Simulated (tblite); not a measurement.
**GFN2-xTB run of CH6B2N2O (SMILES BC1(N)NB1O)**

Aim: the energy change on altering one bond length of CH6B2N2O at GFN2-xTB, from 2 runs. 

The results are computed with tblite 0.8.0.

2 further runs of the same task are left out: 2 set aside as unsound or not needed.

### Step 1. The molecule

CH6B2N2O: 12 atoms, total charge 0, spin state singlet. SMILES: `BC1(N)NB1O`. Geometry: a rough force-field guess. This is one conformer, not always the lowest.

Bond lengths: B1–C2 1.632 Å, C2–N3 1.429 Å, C2–N4 1.364 Å, C2–B5 1.548 Å, N4–B5 1.571 Å, B5–O6 1.473 Å, B1–H7 1.139 Å, B1–H8 1.186 Å, N3–H9 1.043 Å, N3–H10 1.077 Å, N4–H11 1.101 Å, O6–H12 1.002 Å. Some angles: B1–C2–N3 117.2°, B1–C2–N4 118.3°, B1–C2–B5 121.3°, N3–C2–N4 109.9°, N3–C2–B5 114.2°, N4–C2–B5 65.0°, C2–N4–B5 63.2°, C2–B5–N4 51.8°, C2–B5–O6 154.2°, N4–B5–O6 153.9°.

### Step 2. The charge distribution at GFN2-xTB

calc.py

```python
import json
import numpy as np
from tblite.interface import Calculator

symbols = ["B", "C", "N", "N", "B", "O", "H", "H", "H", "H", "H", "H"]
numbers = np.array([5, 6, 7, 7, 5, 8, 1, 1, 1, 1, 1, 1])
positions = np.array([  # bohr
    [0.747765, -2.475352, -1.868561],
    [0.270231, -0.336182, 0.299900],
    [2.416393, 0.478479, 1.720596],
    [-1.761603, -0.613216, 1.860057],
    [-1.811302, 1.697163, -0.004724],
    [-2.912635, 4.012078, -1.087726],
    [2.599696, -3.565346, -1.980622],
    [-0.985303, -2.947028, -3.208944],
    [3.814790, 1.240605, 0.560493],
    [3.288879, -1.122497, 2.624452],
    [-3.245416, -1.864215, 1.108135],
    [-2.275608, 5.391389, 0.041196],
])

calc = Calculator("GFN2-xTB", numbers, positions, charge=0, uhf=0)
calc.add("bond-orders")
calc.add("molecular-multipoles")
result = calc.singlepoint()

thr = 0.2
print(f"Total energy: {result.get('energy'):.8f} Eh")
eps = np.atleast_2d(result.get("orbital-energies")) * 27.211386
occ = np.atleast_2d(result.get("orbital-occupations"))
filled = occ.sum(axis=0) if eps.shape[0] == 1 else occ[0]
homo = np.nonzero(filled > 0.5)[0].max()
print("  MO   occupation   energy/eV")
for i in range(max(0, homo - 4), min(eps.shape[1], homo + 5)):
    print(f"{i + 1:4d} {filled[i]:10.4f} {eps[0, i]:12.4f}")
mu = result.get("dipole") * 2.541746
print(f"Dipole moment: {np.linalg.norm(mu):.4f} D, components " + " ".join(f"{c:.4f}" for c in mu))
q = result.get("charges")
print("atom     charge    atomic energy/Eh")
for i, (s, e) in enumerate(zip(symbols, result.get("energies"))):
    print(f"{s:<2}{i + 1:<3} {q[i]:9.4f} {e:14.6f}")
bo = result.get("bond-orders")
bo = bo[..., 0] if bo.ndim == 3 else bo
print("Bond orders above {}:".format(thr))
for i in range(len(symbols)):
    for k in range(i):
        if bo[i, k] > thr:
            print(f"  {symbols[k]}{k + 1}-{symbols[i]}{i + 1}  {bo[i, k]:.3f}")
print("traceless quadrupole (xx xy yy xz yz zz, e bohr^2):", np.round(result.get("quadrupole"), 4))
out = {k: np.asarray(result.get(k)).tolist() for k in ("energy", "gradient", "charges", "dipole", "orbital-energies", "orbital-occupations", "bond-orders", "energies", "quadrupole")}
out.update(symbols=symbols, positions=(positions * 0.529177210903).tolist())
json.dump(out, open("results.json", "w"))
```

Launch:

```sh
$ python calc.py
```

Standard output:

```text
------------------------------------------------------------
  cycle        total energy    energy error   density error
------------------------------------------------------------
      1     -17.10738316145  -1.7245593E+01   3.5638519E-01
      2     -17.30226628311  -1.9488312E-01   2.3937554E-01
      3     -17.27984342956   2.2422854E-02   1.3233864E-01
      4     -17.45552942983  -1.7568600E-01   5.8383717E-02
      5     -17.47812029128  -2.2590861E-02   2.8911055E-02
      6     -17.47786029522   2.5999606E-04   1.4751852E-02
      7     -17.47883805319  -9.7775797E-04   4.7062549E-03
      8     -17.47893389973  -9.5846540E-05   1.2589627E-03
      9     -17.47893398488  -8.5151495E-08   7.4759881E-04
     10     -17.47893552293  -1.5380465E-06   1.5151136E-04
     11     -17.47893577279  -2.4986732E-07   4.5576046E-05
     12     -17.47893577691  -4.1127457E-09   1.7407306E-05
------------------------------------------------------------

 total:                                   0.004 sec
Total energy: -17.47893578 Eh
  MO   occupation   energy/eV
  12     2.0000     -12.3381
  13     2.0000     -11.9484
  14     2.0000     -10.9928
  15     2.0000      -9.8370
  16     2.0000      -9.2638
  17     0.0000      -7.1254
  18     0.0000      -6.5478
  19     0.0000      -2.2224
  20     0.0000      -0.4877
Dipole moment: 1.0139 D, components 0.6969 0.4835 -0.5555
atom     charge    atomic energy/Eh
B 1      0.2148      -1.212626
C 2      0.0107      -2.132957
N 3     -0.3448      -2.987648
N 4     -0.3151      -2.949926
B 5      0.3961      -1.198177
O 6     -0.4764      -4.153828
H 7     -0.0901      -0.512312
H 8     -0.1169      -0.521500
H 9      0.1285      -0.472154
H 10     0.1363      -0.464595
H 11     0.1383      -0.461020
H 12     0.3185      -0.412194
Bond orders above 0.2:
  B1-C2  1.047
  C2-N3  0.992
  C2-N4  0.954
  C2-B5  0.881
  N4-B5  1.060
  B5-O6  1.084
  B1-H7  0.982
  B1-H8  0.976
  N3-H9  0.968
  N3-H10  0.956
  N4-H11  0.921
  O6-H12  0.858
traceless quadrupole (xx xy yy xz yz zz, e bohr^2): [ 1.2415  2.2879  5.1217 -3.0348  2.8562 -6.3631]
```

Run time: 0.18 s. Hardware: 1 thread of Arm Neoverse V1, shared host.

Atomic charges (e):

```tsv
atom	Mulliken
B1	+0.215
C2	+0.011
N3	-0.345
N4	-0.315
B5	+0.396
O6	-0.476
H7	-0.090
H8	-0.117
H9	+0.129
H10	+0.136
H11	+0.138
H12	+0.319
```

### Step 3. The distorted shape: the response to a field at GFN2-xTB

start.xyz

```xyz
12

B      0.395700    -1.309900    -0.988800
C      0.143000    -0.177900     0.158700
N      1.278700     0.253200     0.910500
N     -0.932200    -0.324500     0.984300
B     -0.958500     0.898100    -0.002500
O     -1.541300     2.123100    -0.575600
H      1.767557    -2.117336    -1.071811
H     -0.521400    -1.559500    -1.698100
H      2.018700     0.656500     0.296600
H      1.740400    -0.594000     1.388800
H     -1.717400    -0.986500     0.586400
H     -1.204200     2.853000     0.021800
```

script.py

```python
"""GFN2-xTB finite-field polarizability"""
import json
import numpy as np
from tblite.interface import Calculator
from tblite.library import ffi
from tblite.interface import symbols_to_numbers

symbols = list(map(str, np.loadtxt("start.xyz", skiprows=2, usecols=0, dtype=str, ndmin=1)))
numbers = np.array(symbols_to_numbers(symbols))
positions = np.loadtxt("start.xyz", skiprows=2, usecols=(1, 2, 3), ndmin=2) / 0.52917721

def dipole(field):
    calculator = Calculator("GFN2-xTB", numbers, positions, charge=0, uhf=0)
    calculator.set("verbosity", 0)
    calculator.set("accuracy", 0.01)
    calculator.add("electric-field", ffi.new("double[3]", list(field)))
    return calculator.singlepoint()

F = 0.001  # field step, atomic units
wfn = dipole([0.0, 0.0, 0.0])
alpha = np.array([(dipole(F * v).get('dipole') - dipole(-F * v).get('dipole')) / (2 * F) for v in np.eye(3)])
print(f"E = {wfn.get('energy'):.8f} Eh")
print("polarizability tensor (bohr^3)")
for row in alpha:
    print("".join(f"{v:12.4f}" for v in row))
w = np.linalg.eigvalsh((alpha + alpha.T) / 2)
print("principal values", np.round(w, 3), " isotropic %.3f" % w.mean())
out = {k: np.asarray(wfn.get(k)).tolist() for k in ("energy", "gradient", "charges", "dipole", "orbital-energies", "orbital-occupations")}
out.update(symbols=symbols, positions=(positions * 0.529177210903).tolist(), alpha=alpha.tolist())
json.dump(out, open("results.json", "w"))
```

Launch:

```sh
$ python script.py
```

Standard output:

```text
E = -17.44243657 Eh
polarizability tensor (bohr^3)
     45.7441    -11.9843     -1.8937
    -11.9848     60.8494      2.1022
     -1.8941      2.1022     32.4383
principal values [32.164 39.19  67.678]  isotropic 46.344
```

It took 0.22 s on 1 thread of Arm Neoverse V1, shared host.

### Step 4. What came out

Level: GFN2-xTB.

| quantity | value |
| --- | --- |
| first shape: total energy | -17.47894 Eh |
| first shape: dipole moment | 1.01 D |
| first shape: HOMO energy | -9.26 eV |
| first shape: LUMO energy | -7.13 eV |
| first shape: HOMO–LUMO gap | 2.14 eV |
| first shape: largest force on an atom | 6.917 eV/Å |
| distorted shape: total energy | -17.44244 Eh |
| distorted shape: dipole moment | 1.11 D |
| distorted shape: HOMO energy | -9.44 eV |
| distorted shape: LUMO energy | -7.36 eV |
| distorted shape: HOMO–LUMO gap | 2.08 eV |
| distorted shape: largest force on an atom | 6.842 eV/Å |
| distorted shape: mean static polarisability | 46.3 bohr³ |
| energy change with the B1–H7 bond stretched from 1.139 to 1.594 Å | 0.993 eV |

**Reading.** With the B1–H7 bond stretched from 1.139 to 1.594 Å the energy rises by 0.99 eV (95.8 kJ/mol). The first shape isn't relaxed at this level, so the change isn't measured from a minimum. Mulliken charges (first shape) run from -0.48 on O6 to +0.40 on B5.
